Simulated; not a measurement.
# YPd: energies, forces and stress near the listed structure

Program: an electronic-structure code. Level of theory: DFT PBE, scalar-relativistic, plane waves, PAW. These are calculated values, not measurements.

## 1. The structure to begin with

Symmetry: Cmcm, No. 63, orthorhombic system. Conventional cell: a = 3.735 Å, b = 10.507 Å, c = 4.555 Å, α = 90.00°, β = 90.00°, γ = 90.00°. Y (site symmetry m2m) has 7 Pd at 2.92 to 3.00 Å as nearest neighbours. Around Pd (site symmetry m2m) lie 2 Pd at 2.90 Å and 7 Y at 2.92 to 3.00 Å.

Structure file:

```cif
data_structure
_symmetry_space_group_name_H-M 'Cmcm'
_symmetry_Int_Tables_number 63
_cell_length_a 3.7351
_cell_length_b 10.5073
_cell_length_c 4.5550
_cell_angle_alpha 90.000
_cell_angle_beta 90.000
_cell_angle_gamma 90.000
_cell_volume 178.77
loop_
_atom_site_label
_atom_site_type_symbol
_atom_site_symmetry_multiplicity
_atom_site_Wyckoff_symbol
_atom_site_fract_x
_atom_site_fract_y
_atom_site_fract_z
_atom_site_occupancy
Y1 Y 4 c 0.50000 0.63697 0.75000 1
Pd1 Pd 4 c 0.50000 0.91483 0.75000 1
```

The structure comes from the Materials Project (structure only).

## 2. A random distortion

What differs from the listed cell: strain xx, yy, zz, yz, xz, xy = -0.3, -2.1, -0.8, +0.0, +0.0, +0.3 %; atoms moved by 0.03 Å root mean square, at most 0.05 Å.

input.yaml

```yaml
crystal:
  lattice:
    - [1.8465182575, -5.1401215382, -0.0032909339]
    - [1.8774095828, 5.1511028299, 0.0016474753]
    - [-0.0020042138, 0.0021408647, 4.5180444161]
  atoms:
    - { symbol: "Y", position: [0.8661092595, 0.1431327133, 0.7493809044] }
    - { symbol: "Y", position: [0.1426154642, 0.8650362039, 0.246472033] }
    - { symbol: Pd, position: [0.5731428946, 0.4046035485, 0.7533589232] }
    - { symbol: Pd, position: [0.4181323817, 0.5872275342, 0.2507881395] }
basis:
  ecutwfc: 420
kpoints:
  mp_grid: { grid: [10, 10, 8] }
hamiltonian:
  xc: pbe
scf:
  occupations: { method: gaussian, width: 0.1 }
output:
  forces: true
  stress: true
  eigenvalues: true
```

Q: Estimate wall time and peak memory on 1 thread of an Arm CPU, shared host.

About 2.7 min, with a peak of 1 GiB.
